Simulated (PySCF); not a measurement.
# VSeF₃: NMR shieldings, relativistic core levels, spin-spin couplings

What do calculations give for the NMR shieldings, relativistic core levels, spin-spin couplings of VSeF₃ (`[F][V]([F])([F])=[Se]`)?

Computed with PySCF 2.14.0 and routines of our own; the level stands in each step. Atoms count from 0.

## 1. The system as given

5 atoms, charge 0, multiplicity 1; geometry from: GFN2-xTB.

## 2. Relaxing the molecule at PBE0-D3(BJ)/def2-SVP

What the job is given:

```
{"job": {"xc": "PBE0", "basis": "def2-SVP", "d3": "d3bj", "grid": 1, "maxiter": 30, "shake": 0.03, "kind": "geom"}, "charge": 0, "multiplicity": 1}
V      0.060430    -0.073480    -0.220420
Se    -0.008330    -0.031700     1.931780
F      1.550680     0.002050    -0.603090
F     -0.713290     1.407360    -0.565000
F     -0.814630    -1.414700    -0.605390
```

Started as:

```
OMP_NUM_THREADS=1 python heavy_run.py task.json out
```

One launch serves the whole session: the jobs run in the order shown.

What it wrote:

```text
step   0  E = -3643.80324699  max force = 0.155486
step   1  E = -3643.83230079  max force = 0.020220
step   2  E = -3643.83302502  max force = 0.004601
step   3  E = -3643.83312377  max force = 0.000831
step   4  E = -3643.83314305  max force = 0.000806
step   5  E = -3643.83314810  max force = 0.000424
optimisation converged
```

Run time: 32 s. Hardware: 1 thread of Arm Neoverse V1, shared host; peak memory 0.4 GiB.

The steps of the relaxation:

```
step  energy from step 0 (eV)  largest force component (eV/Å)
   0                   0.0000                          7.9954
   1                  -0.7906                          1.0398
   2                  -0.8103                          0.2366
   3                  -0.8130                          0.0427
   4                  -0.8135                          0.0414
   5                  -0.8137                          0.0218
```

Distances of close pairs at the start and the end, largest changes first:

```
  bond  before (Å)  after (Å)  change (Å)
 V0–F2       1.540      1.696      +0.155
 V0–F4       1.647      1.695      +0.048
V0–Se1       2.154      2.120      -0.034
 V0–F3       1.706      1.696      -0.010
```

The end geometry:

```xyz
5
charge 0, multiplicity 1
V     0.01525   -0.02097   -0.10744
Se   -0.00438   -0.04295    2.01190
F     1.62478   -0.05001   -0.64099
F    -0.75018    1.39142   -0.64990
F    -0.81061   -1.38796   -0.67569
```

```
                         at the end point                value
  point group (found at 0.08 Å tolerance)                  C3v
rotational constants (GHz, main isotopes)  3.444, 1.453, 1.452
                        dipole moment (D)                 0.72
```

## 3. NMR shieldings: PBE0/dyall-cv2z, spin-free

What the job is given:

```
{"job": {"kind": "hnmr", "xc": "PBE0", "basis": "dyall-cv2z", "rel": "sf"}, "charge": 0, "multiplicity": 1}
V      0.015402    -0.021178    -0.108515
Se    -0.004421    -0.043381     2.032022
F      1.641028    -0.050514    -0.647402
F     -0.757682     1.405337    -0.656396
F     -0.818720    -1.401840    -0.682450
```

With the program's defaults for keys left out, this is: PBE0/dyall-cv2z GIAO NMR shielding, spin-free X2C, Gaussian nuclei, gas phase.

What it wrote:

```text
spin-free SCF
coarse grid: 30792 points
cycle   1  E = -3678.3871468069  dE =  1.694e-01  |g| = 1.084e+00  |ddm| = 2.521e+00
cycle   2  E = -3675.3655762766  dE =  3.022e+00  |g| = 5.162e+00  |ddm| = 1.510e+00
cycle   3  E = -3678.3989314320  dE = -3.033e+00  |g| = 9.226e-01  |ddm| = 1.314e+00
cycle   4  E = -3678.1649639645  dE =  2.340e-01  |g| = 1.557e+00  |ddm| = 1.118e+00
cycle   5  E = -3678.5498168328  dE = -3.849e-01  |g| = 3.041e-01  |ddm| = 5.285e-01
cycle   6  E = -3678.5644602476  dE = -1.464e-02  |g| = 3.409e-02  |ddm| = 1.262e-01
cycle   7  E = -3678.5645885290  dE = -1.283e-04  |g| = 5.570e-03  |ddm| = 1.942e-02
cycle   8  E = -3678.5645921328  dE = -3.604e-06  |g| = 5.966e-03  |ddm| = 7.230e-03
cycle   9  E = -3678.5645982154  dE = -6.083e-06  |g| = 2.637e-03  |ddm| = 2.690e-03
final grid: 61176 points
cycle  10  E = -3678.5647330434  dE =  3.105e-05  |g| = 1.374e-02  |ddm| = 7.491e-03
cycle  11  E = -3678.5634570472  dE =  1.276e-03  |g| = 8.623e-02  |ddm| = 4.384e-02
cycle  12  E = -3678.5647629987  dE = -1.306e-03  |g| = 4.600e-03  |ddm| = 3.824e-02
cycle  13  E = -3678.5647662887  dE = -3.290e-06  |g| = 1.895e-04  |ddm| = 1.580e-03
cycle  14  E = -3678.5647663022  dE = -1.356e-08  |g| = 8.022e-05  |ddm| = 2.349e-04
cycle  15  E = -3678.5647663037  dE = -1.493e-09  |g| = 4.438e-05  |ddm| = 7.721e-05
converged SCF energy = -3678.5647663037
check of the scalar solution
cycle   1  E = -3678.5647663037  dE = -3.679e+03  |FDS-SDF| = 4.438e-05
cycle   2  E = -3678.5647663022  dE =  1.526e-09  |FDS-SDF| = 1.228e-04
cycle   3  E = -3678.5647663043  dE = -2.148e-09  |FDS-SDF| = 2.758e-05
converged, E = -3678.5647663043

Field gradients (au) and densities at the nuclei (bohr^-3)
atom        Vxx        Vyy        Vzz        centre      nuclear mean
  0 V      0.1582     0.1654    -0.3237       9249.411       9246.907
  1 Se     0.1125     0.1253    -0.2378      36602.157      36553.907
  2 F     -0.1714    -0.5804     0.7518        440.002        439.999
  3 F     -0.1706    -0.5796     0.7501        440.002        439.999
  4 F     -0.1694    -0.5804     0.7498        440.003        439.999
without picture change
  1 Se                          -0.2505                     58354.621

Core orbital energies (eV)
atom   shell        mean    spread
  0 V  1s        -5403.945   0.000
  0 V  2s         -620.370   0.000
  0 V  3s          -78.070   0.000
  0 V  2p         -517.866   0.226
  0 V  3p          -50.251   0.416
  1 Se 1s       -12552.046   0.000
  1 Se 2s        -1628.230   0.000
  1 Se 3s         -222.781   0.000
  1 Se 4s          -20.380   0.000
  1 Se 2p        -1430.980   0.004
  1 Se 3p         -160.488   0.014
  1 Se 3d          -57.572   0.043

vertical triplet (scalar unrestricted SCF): 1.435 eV

Shielding tensors (ppm)
atom      isotropic    diamagn.    paramagn.     s11        s22        s33       span
  0 V     -2852.06     1720.66    -4572.73   -4143.30   -4136.21    -276.68    3866.63
  1 Se    -4081.95     3010.79    -7092.74   -6627.97   -6609.57     991.71    7619.67
  2 F      -147.63      476.00     -623.63    -606.64      72.27      91.49     698.13
  3 F      -147.91      476.03     -623.94    -606.58      72.07      90.76     697.34
  4 F      -148.11      476.02     -624.13    -607.29      71.82      91.14     698.43
```

It took 1.8 min on 1 thread of Arm Neoverse V1, shared host; peak memory 1.3 GiB.

All coordinates were scaled by 1.01, so these values belong to a distorted geometry and are kept out of the summary.

## 4. NMR shieldings: PBE/jorge-TZP-DKH (basis jorge-TZP-DKH; PBE), spin-free

What the job is given:

```
{"job": {"kind": "hnmr", "xc": "PBE", "basis": "jorge-TZP-DKH", "rel": "sf"}, "charge": 0, "multiplicity": 1}
V      0.015250    -0.020968    -0.107441
Se    -0.004377    -0.042951     2.011903
F      1.624780    -0.050014    -0.640992
F     -0.750180     1.391423    -0.649897
F     -0.810614    -1.387960    -0.675693
```

With the program's defaults for keys left out, this is: PBE/jorge-TZP-DKH GIAO NMR shielding, spin-free X2C, Gaussian nuclei, gas phase.

What it wrote:

```text
spin-free SCF
coarse grid: 30792 points
cycle   1  E = -3678.0095586577  dE =  6.757e-01  |g| = 1.543e+00  |ddm| = 3.094e+00
cycle   2  E = -3676.1132951796  dE =  1.896e+00  |g| = 3.231e+00  |ddm| = 3.801e+00
cycle   3  E = -3678.3462066270  dE = -2.233e+00  |g| = 8.247e-01  |ddm| = 3.230e+00
cycle   4  E = -3678.1771472732  dE =  1.691e-01  |g| = 1.240e+00  |ddm| = 7.379e-01
cycle   5  E = -3678.1221485085  dE =  5.500e-02  |g| = 1.359e+00  |ddm| = 1.083e+00
cycle   6  E = -3678.3208326456  dE = -1.987e-01  |g| = 8.487e-01  |ddm| = 2.550e-01
cycle   7  E = -3678.4185905262  dE = -9.776e-02  |g| = 4.061e-01  |ddm| = 2.412e-01
cycle   8  E = -3678.4430747408  dE = -2.448e-02  |g| = 1.616e-01  |ddm| = 1.215e-01
cycle   9  E = -3678.4472096387  dE = -4.135e-03  |g| = 3.453e-02  |ddm| = 5.404e-02
cycle  10  E = -3678.4474193314  dE = -2.097e-04  |g| = 1.152e-02  |ddm| = 1.638e-02
cycle  11  E = -3678.4474301858  dE = -1.085e-05  |g| = 9.387e-03  |ddm| = 1.293e-02
cycle  12  E = -3678.4474463400  dE = -1.615e-05  |g| = 4.860e-04  |ddm| = 4.760e-03
cycle  13  E = -3678.4474463813  dE = -4.125e-08  |g| = 2.708e-04  |ddm| = 4.761e-04
final grid: 61176 points
cycle  14  E = -3678.4474958927  dE =  5.339e-07  |g| = 2.723e-03  |ddm| = 2.270e-03
cycle  15  E = -3678.4473446150  dE =  1.513e-04  |g| = 2.902e-02  |ddm| = 1.551e-02
cycle  16  E = -3678.4474971922  dE = -1.526e-04  |g| = 5.156e-04  |ddm| = 1.419e-02
cycle  17  E = -3678.4474972366  dE = -4.438e-08  |g| = 8.511e-05  |ddm| = 2.610e-04
cycle  18  E = -3678.4474972380  dE = -1.370e-09  |g| = 1.456e-05  |ddm| = 6.448e-05
converged SCF energy = -3678.4474972380
check of the scalar solution
cycle   1  E = -3678.4474972380  dE = -3.678e+03  |FDS-SDF| = 1.456e-05
cycle   2  E = -3678.4474972356  dE =  2.457e-09  |FDS-SDF| = 1.112e-04
cycle   3  E = -3678.4474972380  dE = -2.407e-09  |FDS-SDF| = 1.801e-05
converged, E = -3678.4474972380

Field gradients (au) and densities at the nuclei (bohr^-3)
atom        Vxx        Vyy        Vzz        centre      nuclear mean
  0 V      0.1814     0.1894    -0.3708       9396.664       9394.887
  1 Se     0.2046     0.2152    -0.4197      37966.743      37928.259
  2 F     -0.1145    -0.5485     0.6630        458.439        458.436
  3 F     -0.1137    -0.5476     0.6613        458.439        458.436
  4 F     -0.1126    -0.5485     0.6610        458.440        458.436
without picture change
  1 Se                          -0.4390                     58785.330

Core orbital energies (eV)
atom   shell        mean    spread
  0 V  1s        -5362.210   0.000
  0 V  2s         -604.342   0.000
  0 V  3s          -71.798   0.000
  0 V  2p         -504.964   0.225
  0 V  3p          -45.703   0.462
  1 Se 1s       -12490.904   0.000
  1 Se 2s        -1604.936   0.000
  1 Se 3s         -212.687   0.000
  1 Se 4s          -18.138   0.000
  1 Se 2p        -1412.112   0.000
  1 Se 3p         -152.259   0.023
  1 Se 3d          -52.528   0.060

vertical triplet (scalar unrestricted SCF): 2.143 eV

Shielding tensors (ppm)
atom      isotropic    diamagn.    paramagn.     s11        s22        s33       span
  0 V     -1993.82     1719.45    -3713.28   -2789.50   -2785.86    -406.12    2383.38
  1 Se    -2241.30     3006.33    -5247.64   -3954.26   -3943.66    1174.01    5128.27
  2 F      -157.58      474.71     -632.29    -565.65      18.59      74.32     639.97
  3 F      -157.76      474.75     -632.51    -565.64      18.58      73.78     639.42
  4 F      -157.91      474.73     -632.64    -566.19      18.27      74.19     640.38
```

It took 44 s on 1 thread of Arm Neoverse V1, shared host; peak memory 0.96 GiB.

## 5. NMR shieldings: PBE0/cc-pVDZ (basis cc-pVDZ; max_cycle 55), spin–orbit

What the job is given:

```
{"job": {"kind": "hnmr", "xc": "PBE0", "basis": "cc-pVDZ", "rel": "so", "scf": {"max_cycle": 55}}, "charge": 0, "multiplicity": 1}
V      0.015250    -0.020968    -0.107441
Se    -0.004377    -0.042951     2.011903
F      1.624780    -0.050014    -0.640992
F     -0.750180     1.391423    -0.649897
F     -0.810614    -1.387960    -0.675693
```

Method: PBE0/cc-pVDZ GIAO NMR shielding, X2C with spin-orbit coupling, screened-nuclear two-electron part, Gaussian nuclei, gas phase.

What it wrote:

```text
spin-free SCF
final grid: 61176 points
cycle   1  E = -3670.9539206696  dE = -6.300e-01  |g| = 9.593e-01  |ddm| = 8.751e+00
cycle   2  E = -3668.1307083735  dE =  2.823e+00  |g| = 4.660e+00  |ddm| = 8.793e+00
cycle   3  E = -3670.9564635911  dE = -2.826e+00  |g| = 7.900e-01  |ddm| = 8.302e+00
cycle   4  E = -3670.8212917008  dE =  1.352e-01  |g| = 1.228e+00  |ddm| = 2.886e+00
cycle   5  E = -3671.0914567634  dE = -2.702e-01  |g| = 3.465e-01  |ddm| = 9.236e-01
cycle   6  E = -3671.1149136557  dE = -2.346e-02  |g| = 2.953e-02  |ddm| = 4.223e-01
cycle   7  E = -3671.1150970733  dE = -1.834e-04  |g| = 2.729e-03  |ddm| = 1.428e-01
cycle   8  E = -3671.1150985102  dE = -1.437e-06  |g| = 4.114e-03  |ddm| = 1.361e-02
cycle   9  E = -3671.1151009785  dE = -2.468e-06  |g| = 2.674e-03  |ddm| = 4.019e-03
cycle  10  E = -3671.1151027464  dE = -1.768e-06  |g| = 3.586e-04  |ddm| = 3.764e-03
cycle  11  E = -3671.1151028597  dE = -1.132e-07  |g| = 1.247e-04  |ddm| = 2.520e-03
cycle  12  E = -3671.1151028633  dE = -3.683e-09  |g| = 1.715e-05  |ddm| = 5.282e-04
converged SCF energy = -3671.1151028633
two-component SCF
cycle   1  E = -3671.0623432548  dE = -3.671e+03  |FDS-SDF| = 2.965e-01
cycle   2  E = -3671.0645759268  dE = -2.233e-03  |FDS-SDF| = 8.726e-03
cycle   3  E = -3671.0646828988  dE = -1.070e-04  |FDS-SDF| = 6.129e-03
cycle   4  E = -3671.0647048269  dE = -2.193e-05  |FDS-SDF| = 1.200e-02
cycle   5  E = -3671.0647651617  dE = -6.033e-05  |FDS-SDF| = 2.735e-03
cycle   6  E = -3671.0647870054  dE = -2.184e-05  |FDS-SDF| = 2.441e-03
cycle   7  E = -3671.0647938226  dE = -6.817e-06  |FDS-SDF| = 6.368e-04
cycle   8  E = -3671.0647946040  dE = -7.814e-07  |FDS-SDF| = 3.773e-04
cycle   9  E = -3671.0647952234  dE = -6.194e-07  |FDS-SDF| = 1.894e-04
cycle  10  E = -3671.0647953679  dE = -1.445e-07  |FDS-SDF| = 1.008e-04
cycle  11  E = -3671.0647953985  dE = -3.054e-08  |FDS-SDF| = 5.751e-05
cycle  12  E = -3671.0647954069  dE = -8.487e-09  |FDS-SDF| = 2.618e-05
converged, E = -3671.0647954069

Field gradients (au) and densities at the nuclei (bohr^-3)
atom        Vxx        Vyy        Vzz        centre      nuclear mean
  0 V      0.2232     0.2331    -0.4563       6551.141       6555.887
  1 Se     0.2244     0.2341    -0.4585      20434.991      20437.154
  2 F     -0.1535    -0.5380     0.6915        428.272        428.270
  3 F     -0.1524    -0.5372     0.6896        428.272        428.270
  4 F     -0.1514    -0.5380     0.6893        428.273        428.270
without picture change
  1 Se                          -0.4752                     26386.592

Core orbital energies (eV)
atom   shell        mean    spread
  0 V  1s        -5405.678   0.000
  0 V  2s         -621.649   0.000
  0 V  3s          -78.077   0.000
  0 V  2p1/2      -525.060   0.000
  0 V  2p3/2      -518.316   0.160
  0 V  3p1/2       -50.969   0.000
  0 V  3p3/2       -50.135   0.369
  1 Se 1s       -12526.364   0.000
  1 Se 2s        -1628.884   0.000
  1 Se 3s         -222.829   0.000
  1 Se 4s          -20.302   0.000
  1 Se 2p1/2     -1468.206   0.000
  1 Se 2p3/2     -1430.119   0.005
  1 Se 3p1/2      -165.693   0.000
  1 Se 3p3/2      -160.643   0.020
  1 Se 3d3/2       -59.668   0.036
  1 Se 3d5/2       -58.817   0.049

Shielding tensors (ppm)
atom      isotropic    diamagn.    paramagn.     s11        s22        s33       span
  0 V     -2721.86     1652.07    -4373.93   -4224.10   -4212.84     271.37    4495.47
  1 Se    -3444.31     2818.80    -6263.11   -5715.45   -5705.38    1087.91    6803.36
  2 F      -125.45      470.13     -595.58    -479.27      42.48      60.44     539.71
  3 F      -125.66      470.18     -595.84    -479.97      42.74      60.24     540.21
  4 F      -126.02      470.14     -596.16    -480.13      41.98      60.09     540.22
```

It took 1.8 min on 1 thread of Arm Neoverse V1, shared host; peak memory 0.93 GiB.

A normal end doesn't make this result sound: the reference is near a triplet instability, so Fermi-contact and spin-dipole terms are unreliable.

## 6. Relativistic core levels: PBE/ANO-RCC-MB (basis ANO-RCC-MB; scale 0.96), spin–orbit

What the job is given:

```
{"job": {"kind": "hxps", "xc": "PBE", "basis": "ANO-RCC-MB", "rel": "so", "holes": [[1, "3d"]]}, "charge": 0, "multiplicity": 1}
V      0.014640    -0.020129    -0.103143
Se    -0.004202    -0.041233     1.931427
F      1.559789    -0.048013    -0.615352
F     -0.720173     1.335766    -0.623901
F     -0.778189    -1.332442    -0.648665
```

With the program's defaults for keys left out, this is: PBE/ANO-RCC-MB core ionisation, delta-SCF with one localised hole, X2C with spin-orbit coupling, screened-nuclear two-electron part, Gaussian nuclei, gas phase.

What it wrote:

```text
spin-free SCF
coarse grid: 30792 points
cycle   1  E = -3678.1151278208  dE =  9.255e-01  |g| = 7.969e-01  |ddm| = 3.843e+00
cycle   2  E = -3677.5272811912  dE =  5.878e-01  |g| = 1.002e+00  |ddm| = 3.771e+00
cycle   3  E = -3677.2318525061  dE =  2.954e-01  |g| = 2.020e+00  |ddm| = 4.365e+00
cycle   4  E = -3676.7470655042  dE =  4.848e-01  |g| = 2.443e+00  |ddm| = 4.333e-01
cycle   5  E = -3678.1775294355  dE = -1.430e+00  |g| = 8.914e-01  |ddm| = 1.649e+00
cycle   6  E = -3678.2690448901  dE = -9.152e-02  |g| = 6.148e-01  |ddm| = 2.215e-01
cycle   7  E = -3678.3654961718  dE = -9.645e-02  |g| = 3.050e-02  |ddm| = 5.586e-01
cycle   8  E = -3678.3651779930  dE =  3.182e-04  |g| = 4.351e-02  |ddm| = 5.978e-02
cycle   9  E = -3678.3656416907  dE = -4.637e-04  |g| = 2.496e-02  |ddm| = 4.765e-02
cycle  10  E = -3678.3658467085  dE = -2.050e-04  |g| = 1.948e-03  |ddm| = 3.484e-02
cycle  11  E = -3678.3658482605  dE = -1.552e-06  |g| = 8.508e-04  |ddm| = 2.948e-03
final grid: 61176 points
cycle  12  E = -3678.3659148707  dE =  1.189e-05  |g| = 6.438e-03  |ddm| = 8.011e-03
cycle  13  E = -3678.3650936273  dE =  8.212e-04  |g| = 5.380e-02  |ddm| = 6.406e-02
cycle  14  E = -3678.3659241775  dE = -8.306e-04  |g| = 2.815e-03  |ddm| = 5.727e-02
cycle  15  E = -3678.3659269925  dE = -2.815e-06  |g| = 2.333e-04  |ddm| = 3.792e-03
cycle  16  E = -3678.3659270071  dE = -1.462e-08  |g| = 3.939e-05  |ddm| = 1.902e-04
cycle  17  E = -3678.3659270077  dE = -5.866e-10  |g| = 2.885e-06  |ddm| = 5.626e-05
converged SCF energy = -3678.3659270077
two-component SCF
cycle   1  E = -3678.3055320689  dE = -3.678e+03  |FDS-SDF| = 1.572e-01
cycle   2  E = -3678.3064773907  dE = -9.453e-04  |FDS-SDF| = 5.987e-03
cycle   3  E = -3678.3056958383  dE =  7.816e-04  |FDS-SDF| = 5.173e-02
cycle   4  E = -3678.3064870017  dE = -7.912e-04  |FDS-SDF| = 1.922e-03
cycle   5  E = -3678.3064886596  dE = -1.658e-06  |FDS-SDF| = 2.743e-04
cycle   6  E = -3678.3064886829  dE = -2.327e-08  |FDS-SDF| = 4.524e-05
converged, E = -3678.3064886829

Field gradients (au) and densities at the nuclei (bohr^-3)
atom        Vxx        Vyy        Vzz        centre      nuclear mean
  0 V      0.2386     0.2452    -0.4838      10124.111      10114.642
  1 Se     0.5039     0.5142    -1.0181      42636.180      42337.698
  2 F      0.0365     0.5048    -0.5412        494.194        494.180
  3 F      0.0369     0.5033    -0.5402        494.194        494.180
  4 F      0.0383     0.5030    -0.5413        494.194        494.181
without picture change
  1 Se                          -1.0562                     74182.878

Core orbital energies (eV)
atom   shell        mean    spread
  0 V  1s        -5363.691   0.000
  0 V  2s         -605.621   0.000
  0 V  3s          -72.955   0.000
  0 V  2p1/2      -510.799   0.000
  0 V  2p3/2      -503.877   0.166
  0 V  3p1/2       -47.496   0.000
  0 V  3p3/2       -46.655   0.381
  1 Se 1s       -12489.842   0.000
  1 Se 2s        -1605.331   0.000
  1 Se 3s         -213.193   0.000
  1 Se 4s          -19.518   0.000
  1 Se 2p1/2     -1439.122   0.000
  1 Se 2p3/2     -1398.465   0.004
  1 Se 3p1/2      -156.451   0.000
  1 Se 3p3/2      -150.839   0.056
  1 Se 3d3/2       -53.564   0.079
  1 Se 3d5/2       -52.708   0.104

hole in 3d5/2 of atom 1
cycle   1  E = -3675.6508786796  dE = -3.676e+03  |FDS-SDF| = 6.266e-01
cycle   2  E = -3675.4740220111  dE =  1.769e-01  |FDS-SDF| = 7.607e-01
cycle   3  E = -3675.6576405082  dE = -1.836e-01  |FDS-SDF| = 7.152e-01
cycle   4  E = -3675.2967775480  dE =  3.609e-01  |FDS-SDF| = 1.394e+00
cycle   5  E = -3675.6863908155  dE = -3.896e-01  |FDS-SDF| = 6.573e-01
cycle   6  E = -3675.7952481492  dE = -1.089e-01  |FDS-SDF| = 1.663e-01
cycle   7  E = -3675.8011067532  dE = -5.859e-03  |FDS-SDF| = 4.664e-02
cycle   8  E = -3675.8014180088  dE = -3.113e-04  |FDS-SDF| = 3.144e-02
cycle   9  E = -3675.8016600614  dE = -2.421e-04  |FDS-SDF| = 1.247e-03
cycle  10  E = -3675.8016605797  dE = -5.182e-07  |FDS-SDF| = 3.581e-04
cycle  11  E = -3675.8016606152  dE = -3.554e-08  |FDS-SDF| = 1.934e-04
converged, E = -3675.8016606152

Core binding energies (eV)
atom   line    delta-SCF   -orbital   splitting
  1 Se 3d5/2      68.214      52.71     0.856
```

It took 9.9 s on 1 thread of Arm Neoverse V1, shared host; peak memory 0.6 GiB.

All coordinates were scaled by 0.96, so these values belong to a distorted geometry and are kept out of the summary.

[end of part 1 of 2]
